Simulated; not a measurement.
# CHBrFI: atomisation energy from a Python script

How much energy holds CHBrFI together? Wanted for CHBrFI: an atomisation energy. SMILES: FC(Br)I.

Program: an electronic-structure code through its Python package. Level of theory: PBE/def2-SVP. These are calculated values, not measurements.

## 1. The system

Bond lengths: F1–C2 1.347 Å, C2–Br3 1.915 Å, C2–I4 2.021 Å, C2–H5 1.076 Å. Angles: F1–C2–Br3 106.7°, F1–C2–I4 109.6°, F1–C2–H5 109.6°, Br3–C2–I4 108.2°, Br3–C2–H5 107.1°, I4–C2–H5 115.4°.

The script reads chbrfi.xyz:

```xyz
5

F     0.50120    0.84340   -1.01100
C    -0.03630    0.17230    0.02630
Br    1.38810   -0.81740    0.83860
I    -1.40880   -1.14380   -0.65720
H    -0.39430    0.87190    0.76190
```

## 2. The script

The input, tae.py:

```python
"""Energy to split CHBrFI into its atoms."""

from collections import Counter

import dft as az


def energy_of(molecule, charge=0, unpaired=0):
    calc = molecule.calculation().basis(gaussian="def2-SVP").functional("pbe")
    if charge:
        calc = calc.charge(charge)
    if unpaired:
        calc = calc.spin("collinear", total=unpaired)
    report = calc.run().report
    if report["published_state_doubts"]:
        print("  doubts:", report["published_state_doubts"])
    return report["free_energy_ev"]


def main() -> None:
    mol = az.Crystal.molecule_from_extxyz("chbrfi.xyz")

    # Hund ground states
    unpaired = {"F": 1, "C": 2, "Br": 1, "I": 1, "H": 1}
    counts = Counter(site.symbol for site in mol.cartesian_sites)
    atom_energy = {s: energy_of(az.Crystal.molecule().atom(s, (0, 0, 0)), 0, unpaired[s]) for s in counts}
    whole = energy_of(mol, 0, 0)
    for s, e in atom_energy.items():
        print(f"{s:2s} x{counts[s]}  {e:14.5f} eV")
    print(f"CHBrFI: {whole:.5f} eV")
    split = sum(counts[s] * e for s, e in atom_energy.items()) - whole
    print(f"atomisation energy (no zero-point term): {23.060548 * split:.1f} kcal/mol, {split / sum(counts.values()):.3f} eV an atom")


if __name__ == "__main__":
    main()
```

## 3. What the engine is handed

The package turns the script's settings into the engine's input (first run):

```yaml
crystal:
  periodic: [false, false, false]
  atoms:
    - { symbol: F, position_ang: [0.0, 0.0, 0.0] }
basis:
  gaussian:
    orbitals: def2-SVP
hamiltonian:
  xc: pbe
magnetization:
  spin_polarized: true
  initial_magnetization: 1.0
```

## 4. Running it

The run is started by

```sh
python tae.py
```

What it wrote:

```text
F  x1     -2708.61479 eV
C  x1     -1027.26350 eV
Br x1    -70025.97898 eV
I  x1     -8099.62623 eV
H  x1       -13.56840 eV
CHBrFI: -81890.35813 eV
atomisation energy (no zero-point term): 353.0 kcal/mol, 3.061 eV an atom
```

Wall time 3.9 s (1 thread of Arm Neoverse V2, shared host); peak memory 0.19 GiB.

## 5. What changed from run to run

The engine's inputs for some of the other runs:

Run 3, against run 1:

```diff
@@ -4 +4 @@
-    - { symbol: F, position_ang: [0.0, 0.0, 0.0] }
+    - { symbol: Br, position_ang: [0.0, 0.0, 0.0] }
```

Run 4, against run 1:

```diff
@@ -4 +4 @@
-    - { symbol: F, position_ang: [0.0, 0.0, 0.0] }
+    - { symbol: I, position_ang: [0.0, 0.0, 0.0] }
```

Run 6, against run 1:

```diff
@@ -4 +4,5 @@
-    - { symbol: F, position_ang: [0.0, 0.0, 0.0] }
+    - { symbol: F, position_ang: [0.5012, 0.8434, -1.011] }
+    - { symbol: C, position_ang: [-0.0363, 0.1723, 0.0263] }
+    - { symbol: Br, position_ang: [1.3881, -0.8174, 0.8386] }
+    - { symbol: I, position_ang: [-1.4088, -1.1438, -0.6572] }
+    - { symbol: H, position_ang: [-0.3943, 0.8719, 0.7619] }
@@ -10,3 +13,0 @@
-magnetization:
-  spin_polarized: true
-  initial_magnetization: 1.0
```

## 6. The engine's runs

One row for each of the 6 runs:

| run | system | unpaired or total moment | energy (eV) | <S²> | SCF cycles | CPU time (s) |
| --- | --- | --- | --- | --- | --- | --- |
| 1 | F | 1 | -2708.6148 | 0.75 | 32 | 0.21 |
| 2 | C | 2 | -1027.2635 | 2.00 | 29 | 0.16 |
| 3 | Br | 1 | -70025.9790 | 0.75 | 30 | 0.57 |
| 4 | I | 1 | -8099.6262 | 0.75 | 40 | 0.75 |
| 5 | H | 1 | -13.5684 | 0.75 | 6 | 0.03 |
| 6 | CHBrFI | not set | -81890.3581 | 0.00 | 15 | 1.8 |

Totals carry meaning only in balanced differences at one level of theory.

## 7. Outcome

| quantity | value |
| --- | --- |
| atomisation energy, no zero point | 353.0 kcal/mol |
| runs compared | 6 |

**Reading.** Zero-point motion and spin-orbit terms of the atoms are left out, and both would lower it. 353.0 kcal/mol from the electronic energies, without the zero-point term. What to keep in mind:
- The geometry is a force-field or estimated start, not a minimum of this method, and the basis set is short of its limit. All parts are taken at fixed geometry, without zero-point energy.
- def2 sets replace the cores of elements past krypton by effective core potentials.
- The spin-orbit lowering of heavy atoms is left out.
